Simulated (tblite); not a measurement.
# C3H4AlN (SMILES C#[C][AlH2-][N+]#C): levels of theory compared

We compute a comparison of 3 runs (GFN2-xTB, IPEA1-xTB, GFN1-xTB) of C3H4AlN. 

The results are computed with tblite 0.8.0.

15 further runs of the same task are left out: 15 set aside as unsound or not needed.

## Step 1: The system as given

The species is C3H4AlN (9 atoms), meant as a singlet with charge 0. As SMILES, `C#[C][AlH2-][N+]#C`. The C1–H6 distance was set to 2.324 Å, away from the relaxed value. At this shape a bond of the SMILES string is far longer than usual.

Bond lengths: C1–C2 1.213 Å, C2–Al3 1.954 Å, Al3–N4 2.008 Å, N4–C5 1.140 Å, Al3–H7 1.568 Å, Al3–H8 1.565 Å, C5–H9 1.059 Å. Angles: C1–C2–Al3 179.4°, C2–Al3–N4 101.2°, Al3–N4–C5 155.2°, C2–Al3–H7 121.0°, C2–Al3–H8 120.8°, N4–Al3–H7 93.1°, N4–Al3–H8 94.5°, N4–C5–H9 178.7°, H7–Al3–H8 114.5°.

## Step 2: Energy and forces at GFN2-xTB (run 1)

The input, input.xyz:

```xyz
9

C      0.726255    -1.456921    -0.264884
C      0.767975    -0.256961    -0.435274
Al     0.817355     1.676219    -0.718664
N     -0.856635     2.252599     0.229726
C     -1.591895     3.006779     0.664646
H      0.644920    -3.759030     0.042020
H      1.734185     2.597169     0.158476
H      0.400275     2.295599    -2.093874
H     -2.287515     3.690229     1.078606
```

The input, run.py:

```python
# GFN2-xTB energy and gradient with ASE
import json
import numpy as np
from ase.io import read
from tblite.ase import TBLite
from ase.units import Debye

system = read("input.xyz")
start = system.get_positions()

system.calc = TBLite(method="GFN2-xTB", multiplicity=1, accuracy=0.1, verbosity=0)
print(f"E: {system.get_potential_energy():.6f} eV")
print(f"Dipole: {np.linalg.norm(system.get_dipole_moment()) / Debye:.4f} D")
print("Charges:", np.round(system.get_charges(), 4))
print("Forces (eV/angstrom):")
for a, F in zip(system, system.get_forces()):
    print(f"{a.symbol:<2} {F[0]:11.6f} {F[1]:11.6f} {F[2]:11.6f}")
json.dump(dict(energy=system.get_potential_energy(), forces=system.get_forces().tolist(), dipole=system.get_dipole_moment().tolist(), charges=system.get_charges().tolist(),
               symbols=system.get_chemical_symbols(), start=start.tolist(), final=system.positions.tolist()), open("results.json", "w"))
```

The run is started by

```bash
python run.py
```

Log:

```text
E: -330.955531 eV
Dipole: 6.6540 D
Charges: [-0.0608 -0.1047  0.3235 -0.0152  0.1    -0.0583 -0.1728 -0.1709  0.1593]
Forces (eV/angstrom):
C    -0.048627   -1.490359    0.186042
C    -0.013192   -0.782412    0.106356
Al   -0.044267    0.208096   -0.001703
N     0.020797    0.000867   -0.012109
C    -0.016953   -0.019283    0.015920
H     0.079846    2.212414   -0.292928
H     0.003708   -0.080744   -0.020719
H     0.023982   -0.064665    0.022385
H    -0.005292    0.016085   -0.003244
```

Wall time 1.6 s (1 thread of Intel Xeon at 2.50GHz (Skylake/Cascade Lake), shared host); peak memory 0.087 GiB.

## Step 3: Energy and gradient at IPEA1-xTB (run 2)

The input, run.py:

```python
# IPEA1-xTB energy and gradient with ASE
import json
import numpy as np
from ase import Atoms
from ase.units import Bohr
from tblite.ase import TBLite
from ase.units import Hartree
from ase.units import Debye

system = Atoms(["C", "C", "Al", "N", "C", "H", "H", "H", "H"], positions=Bohr * np.array([
    [1.372423, -2.753182, -0.500558],
    [1.451262, -0.485586, -0.822549],
    [1.544577, 3.167595, -1.358078],
    [-1.618806, 4.256795, 0.434119],
    [-3.008246, 5.681989, 1.255999],
    [1.218722, -7.103537, 0.079406],
    [3.277135, 4.907938, 0.299476],
    [0.756410, 4.338053, -3.956848],
    [-4.322777, 6.973522, 2.038270],
]))
start = system.get_positions()

system.calc = TBLite(method="IPEA1-xTB", accuracy=0.1, spin_polarization=1.0)
print(f"Potential energy: {system.get_potential_energy() / Hartree:.6f} Eh")
print(f"Dipole: {np.linalg.norm(system.get_dipole_moment()) / Debye:.4f} D")
print("Charges:", np.round(system.get_charges(), 4))
print("Forces (eV/angstrom):")
for a, F in zip(system, system.get_forces()):
    print(f"{a.symbol:<2} {F[0]:11.6f} {F[1]:11.6f} {F[2]:11.6f}")
json.dump(dict(energy=system.get_potential_energy(), forces=system.get_forces().tolist(), dipole=system.get_dipole_moment().tolist(), charges=system.get_charges().tolist(),
               symbols=system.get_chemical_symbols(), start=start.tolist(), final=system.positions.tolist()), open("results.json", "w"))
```

The run is started by

```bash
python run.py
```

Log:

```text
------------------------------------------------------------
  cycle        total energy    energy error   density error
------------------------------------------------------------
      1     -13.78323237621  -1.4100840E+01   3.8428676E-01
      2     -13.48617161698   2.9706076E-01   3.6757212E-01
      3     -14.02838475335  -5.4221314E-01   1.9890984E-01
      4     -14.09089660831  -6.2511855E-02   9.8887105E-02
      5     -14.18661559640  -9.5718988E-02   2.1411967E-02
      6     -14.18796898577  -1.3533894E-03   1.4587901E-02
      7     -14.18974691187  -1.7779261E-03   2.1073418E-03
      8     -14.18976616319  -1.9251311E-05   6.0084173E-04
      9     -14.18976741212  -1.2489346E-06   2.1029074E-04
     10     -14.18976757668  -1.6456316E-07   4.0701912E-05
     11     -14.18976758731  -1.0629563E-08   4.0014474E-06
     12     -14.18976758746  -1.5215385E-10   8.0250372E-07
------------------------------------------------------------

 total:                                   0.026 sec
Potential energy: -14.189768 Eh
Dipole: 7.6610 D
Charges: [-0.0673 -0.0929  0.1443 -0.0843  0.16    0.0206 -0.1296 -0.1282  0.1774]
Forces (eV/angstrom):
C    -0.047294   -2.047542    0.240572
C     0.003860   -0.377077    0.037415
Al   -0.237314    0.760297    0.046004
N     0.591539   -0.226337   -0.334091
C    -0.410588    0.231836    0.244973
H     0.117442    3.168006   -0.420870
H    -0.271492   -0.791139   -0.358511
H     0.244693   -0.657161    0.560039
H     0.009155   -0.060883   -0.015531
```

Wall time 0.44 s (1 thread of Intel Xeon at 2.50GHz (Skylake/Cascade Lake), shared host).

## Step 4: Energy and forces at GFN1-xTB (run 3)

The input, geom.xyz:

```xyz
9
start geometry
C      0.726255    -1.456921    -0.264884
C      0.767975    -0.256961    -0.435274
Al     0.817355     1.676219    -0.718664
N     -0.856635     2.252599     0.229726
C     -1.591895     3.006779     0.664646
H      0.644920    -3.759030     0.042020
H      1.734185     2.597169     0.158476
H      0.400275     2.295599    -2.093874
H     -2.287515     3.690229     1.078606
```

The input, script.py:

```python
# GFN1-xTB energy and gradient
import json
import numpy as np
from tblite.interface import Calculator
from tblite.interface import symbols_to_numbers

symbols = list(map(str, np.loadtxt("geom.xyz", skiprows=2, usecols=0, dtype=str, ndmin=1)))
numbers = np.array(symbols_to_numbers(symbols))
positions = np.loadtxt("geom.xyz", skiprows=2, usecols=(1, 2, 3), ndmin=2) / 0.52917721

xtb = Calculator("GFN1-xTB", numbers, positions, charge=0, uhf=0)
xtb.set("verbosity", 0)
xtb.set("accuracy", 0.1)
wfn = xtb.singlepoint()

print(f"Energy: {wfn.get('energy'):.8f} Eh")
eps = np.atleast_2d(wfn.get("orbital-energies")) * 27.211386
occ = np.atleast_2d(wfn.get("orbital-occupations"))
filled = occ.sum(axis=0) if eps.shape[0] == 1 else occ[0]
homo = np.nonzero(filled > 0.5)[0].max()
print("  MO   occupation   energy/eV")
for i in range(max(0, homo - 4), min(eps.shape[1], homo + 5)):
    print(f"{i + 1:4d} {filled[i]:10.4f} {eps[0, i]:12.4f}")
mu = wfn.get("dipole") * 2.541746
print(f"|mu|: {np.linalg.norm(mu):.4f} D, components " + " ".join(f"{c:.4f}" for c in mu))
q = wfn.get("charges")
g = wfn.get("gradient")
print("atom     charge      dE/dx        dE/dy        dE/dz   (Eh/bohr)")
for i, s in enumerate(symbols):
    print(f"{s:<2}{i + 1:<3} {q[i]:9.4f} {g[i, 0]:12.7f} {g[i, 1]:12.7f} {g[i, 2]:12.7f}")
print(f"gradient norm {np.linalg.norm(g):.6f} Eh/bohr")
out = {k: np.asarray(wfn.get(k)).tolist() for k in ("energy", "gradient", "charges", "dipole", "orbital-energies", "orbital-occupations")}
out.update(symbols=symbols, positions=(positions * 0.529177210903).tolist())
json.dump(out, open("results.json", "w"))
```

The run is started by

```bash
python script.py
```

Log:

```text
Energy: -12.68403308 Eh
  MO   occupation   energy/eV
   8     2.0000     -12.5074
   9     2.0000     -11.9306
  10     2.0000     -11.6842
  11     2.0000     -11.4380
  12     2.0000     -11.1741
  13     0.0000      -9.3805
  14     0.0000      -8.2018
  15     0.0000      -8.1957
  16     0.0000      -5.0062
|mu|: 6.5626 D, components -4.4847 4.1454 2.4023
atom     charge      dE/dx        dE/dy        dE/dz   (Eh/bohr)
C 1     -0.0532    0.0010188    0.0323729   -0.0039872
C 2     -0.1371    0.0001215    0.0105908   -0.0012451
Al3      0.2654   -0.0039033   -0.0065460    0.0029488
N 4     -0.0989   -0.0090847    0.0089165    0.0053526
C 5      0.2207    0.0112197   -0.0085512   -0.0066086
H 6     -0.0099   -0.0018505   -0.0503172    0.0066705
H 7     -0.1448    0.0007601    0.0082155    0.0010261
H 8     -0.1425   -0.0009678    0.0074170   -0.0027029
H 9      0.1003    0.0026862   -0.0020983   -0.0014541
gradient norm 0.066368 Eh/bohr
```

It took 0.35 s on 1 thread of Intel Xeon at 2.50GHz (Skylake/Cascade Lake), shared host.

## Step 5: The series

| run | level | spin polarization | energy (Eh) | dipole moment (D) | largest force (eV/Å) | wall time |
| --- | --- | --- | --- | --- | --- | --- |
| 1 | GFN2-xTB | – | -12.162391 | 6.65 | 2.233 | 1.6 s |
| 2 | IPEA1-xTB | 1 | -14.189767 | 7.66 | 3.198 | 0.44 s |
| 3 | GFN1-xTB | – | -12.684033 | 6.56 | 2.612 | 0.35 s |

## Step 6: Outcome

```
                       quantity         value
            run 3: total energy  -12.68403 Eh
           run 3: dipole moment        6.56 D
             run 3: HOMO energy     -11.17 eV
             run 3: LUMO energy      -9.38 eV
           run 3: HOMO–LUMO gap       1.79 eV
run 3: largest force on an atom    2.612 eV/Å
```

The dipole moment (its size) runs from 6.56 D (GFN1-xTB) to 7.66 D (IPEA1-xTB). Force-field and semi-empirical energies have zeros of their own, so their totals don't compare. All runs together took 2.4 s, the longest 1.6 s.
